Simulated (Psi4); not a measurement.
# GeH3O (SMILES [O][GeH3]) at UHF/def2-TZVP

What is the vertical doublet–quartet gap of GeH3O at UHF/def2-TZVP? Input form: a Python script.

Program for the calculation: Psi4 1.11.

1 further run of the same task is left out (set aside as unsound or not needed).

## (1) The structure to begin with

The species is GeH3O (5 atoms), meant as a doublet with charge 0. SMILES: `[O][GeH3]`. The shape is that of a PBE0-D4/def2-TZVP optimisation.

Bond lengths: O1–Ge2 1.795 Å, Ge2–H3 1.536 Å, Ge2–H4 1.536 Å, Ge2–H5 1.537 Å. Angles: O1–Ge2–H3 109.7°, O1–Ge2–H4 109.7°, O1–Ge2–H5 102.4°, H3–Ge2–H4 111.5°, H3–Ge2–H5 111.6°, H4–Ge2–H5 111.6°.

## (2) A single-point energy at UHF/def2-TZVP

File geh3o.py:

```python
import psi4

psi4.set_memory('2200 MB')
psi4.set_num_threads(1)
psi4.core.set_output_file('geh3o.out', False)

geom = psi4.geometry("""
0 2
O     -2.72857555     0.79103936     1.46888412
Ge     0.13662720    -0.10639158    -0.10752542
H     -0.30651358    -0.17234302    -2.97575173
H      1.03556992    -2.67982062     0.89100587
H      1.95718935     2.02843202     0.64515250
units au
symmetry c1
no_reorient
no_com
""")

options = {'basis': 'def2-TZVP', 'reference': 'uhf', 'puream': True, 'e_convergence': 1e-09, 'd_convergence': 1e-08, 'scf_type': 'pk', 'maxiter': 100}
psi4.set_options(options)

energy_value, wavefunction = psi4.energy("scf", return_wfn=True)
psi4.oeprop(wavefunction, "QUADRUPOLE", "WIBERG_LOWDIN_INDICES", "LOWDIN_CHARGES")
print('E =', round(energy_value, 9))
```

Run with:

```console
python geh3o.py
```

geh3o.out:

```text
[...]
  Running in c1 symmetry.
[...]
  Nuclear repulsion =  113.909881341768397
[...]
  Multiplicity = 2
[...]
  Nalpha       = 22
  Nbeta        = 21
[...]
    Number of basis functions: 97
[...]
   @UHF iter   1: -2150.68963340099344   -3.23121e+00   2.79463e-02 ADIIS/DIIS
[...]
   @UHF iter  22: -2151.96675272113362   -9.68612e-11   9.10643e-09 DIIS
[...]
   @S^2 Observed:                7.584584405E-01
[...]
    Orbital Energies [Eh]
    ---------------------
    Alpha Occupied:
       1A   -405.257430     2A    -52.164649     3A    -46.252634
       4A    -46.252179     5A    -46.252104     6A    -20.607698
       7A     -7.210204     8A     -5.186884     9A     -5.185858
      10A     -5.185500    11A     -1.667668    12A     -1.661813
      13A     -1.660958    14A     -1.657198    15A     -1.656770
      16A     -1.332229    17A     -0.741289    18A     -0.646136
      19A     -0.562800    20A     -0.554461    21A     -0.487400
      22A     -0.472542
    Alpha Virtual:
      23A      0.114810    24A      0.150467    25A      0.170385
[...]
  @UHF Final Energy: -2151.96675272113362
   => Energetics <=
    Nuclear Repulsion Energy =            113.9098813417683971
    One-Electron Energy =               -3227.3806728702029432
    Two-Electron Energy =                 961.5040388073007307
    Total Energy =                      -2151.9667527211336164
  UHF NO Occupations:
  HONO-2 :   20  A 1.9990128
  HONO-1 :   21  A 1.9979147
[...]
 Multipole Moments:
 ------------------------------------------------------------------------------------
     Multipole            Electronic (a.u.)      Nuclear  (a.u.)        Total (a.u.)
 ------------------------------------------------------------------------------------
 L = 1.  Multiply by 2.5417464519 to convert [e a0] to [Debye]
 Dipole X            :         15.4509810          -14.7702883            0.6806927
 Dipole Y            :         -2.3525188            2.1000527           -0.2524661
 Dipole Z            :         -7.2706808            6.8706662           -0.4000147
 Magnitude           :                                                    0.8289110
 L = 2.  Multiply by 1.3450342976 to convert [e a0^2] to [Debye ang]
 Quadrupole XX       :        -85.6587988           65.1552858          -20.5035130
 Quadrupole XY       :         17.5600848          -16.4847273            1.0753575
[...]
```

Standard output:

```text
E = -2151.966752721
```

Wall time 4.2 s (1 thread of Intel Xeon 6975P-C (Granite Rapids), shared host); peak memory 0.39 GiB.

## (3) The quartet, same level

File geh3o.py:

```python
import psi4

psi4.set_memory('2200 MB')
psi4.set_num_threads(1)
psi4.core.set_output_file('output.dat', False)

mol = psi4.geometry("""
0 4
O
Ge 1 1.794514
H 2 1.536205 1 109.65341
H 2 1.536228 3 111.52875 1 121.65505
H 2 1.537207 3 111.61489 4 125.60154
units angstrom
symmetry c1
no_reorient
no_com
""")

psi4.set_options({
    'basis': 'def2-TZVP',
    'reference': 'uhf',
    'puream': True,
    'e_convergence': 1e-09,
    'd_convergence': 1e-08,
    'scf_type': 'pk',
    'maxiter': 100,
})

e = psi4.energy('scf')
print(f'scf energy: {e:.10f} Eh')
```

Run with:

```console
python geh3o.py
```

output.dat:

```text
[...]
  Running in c1 symmetry.
[...]
  Nuclear repulsion =  113.909896385296889
[...]
  Multiplicity = 4
[...]
  Nalpha       = 23
  Nbeta        = 20
[...]
    Number of basis functions: 97
[...]
   @UHF iter   1: -2150.32912358480417   -2.87070e+00   2.87519e-02 DIIS/ADIIS
[...]
   @UHF iter  19: -2151.73982894357414   -2.50111e-11   8.54428e-09 DIIS
[...]
   @S^2 Observed:                3.764642799E+00
[...]
    Orbital Energies [Eh]
    ---------------------
    Alpha Occupied:
       1A   -405.230331     2A    -52.139536     3A    -46.228864
       4A    -46.226129     5A    -46.226069     6A    -20.841196
       7A     -7.186983     8A     -5.167018     9A     -5.160306
      10A     -5.160225    11A     -1.665684    12A     -1.636426
      13A     -1.635681    14A     -1.631401    15A     -1.630783
      16A     -1.571767    17A     -0.853221    18A     -0.852805
      19A     -0.843586    20A     -0.672134    21A     -0.477665
      22A     -0.472816    23A     -0.152744
    Alpha Virtual:
      24A      0.152350    25A      0.166236    26A      0.168515
[...]
  @UHF Final Energy: -2151.73982894357414
   => Energetics <=
    Nuclear Repulsion Energy =            113.9098963852968893
    One-Electron Energy =               -3226.4820613547299217
    Two-Electron Energy =                 960.8323360258591492
    Total Energy =                      -2151.7398289435736842
  UHF NO Occupations:
  HONO-2 :   21  A 1.0000000
  HONO-1 :   22  A 1.0000000
[...]
 Multipole Moments:
 ------------------------------------------------------------------------------------
     Multipole            Electronic (a.u.)      Nuclear  (a.u.)        Total (a.u.)
 ------------------------------------------------------------------------------------
 L = 1.  Multiply by 2.5417464519 to convert [e a0] to [Debye]
 Dipole X            :         -0.0081365            0.1024213            0.0942848
 Dipole Y            :         -0.0046030            0.0559965            0.0513935
 Dipole Z            :         -0.3942462           -0.6587424           -1.0529886
 Magnitude           :                                                    1.0584498
[...]
```

Standard output:

```text
scf energy: -2151.7398289436 Eh
```

It took 4.2 s on 1 thread of Intel Xeon 6975P-C (Granite Rapids), shared host; peak memory 0.39 GiB.

## (4) Results

At UHF/def2-TZVP:

| quantity | value |
| --- | --- |
| doublet: total energy | -2151.96675 Eh |
| doublet: dipole moment | 2.11 D |
| doublet: HOMO energy (highest over α and β) | -12.34 eV |
| doublet: LUMO energy (lowest over α and β) | 2.07 eV |
| doublet: ⟨S²⟩ | 0.758 |
| quartet: total energy | -2151.73983 Eh |
| quartet: dipole moment | 2.69 D |
| quartet: HOMO energy (highest over α and β) | -4.16 eV |
| quartet: LUMO energy (lowest over α and β) | -0.73 eV |
| quartet: ⟨S²⟩ | 3.765 |
| vertical energy of the quartet above the doublet | 6.175 eV |

**Reading.** At this shape the quartet lies 6.17 eV (596 kJ/mol) above the doublet.
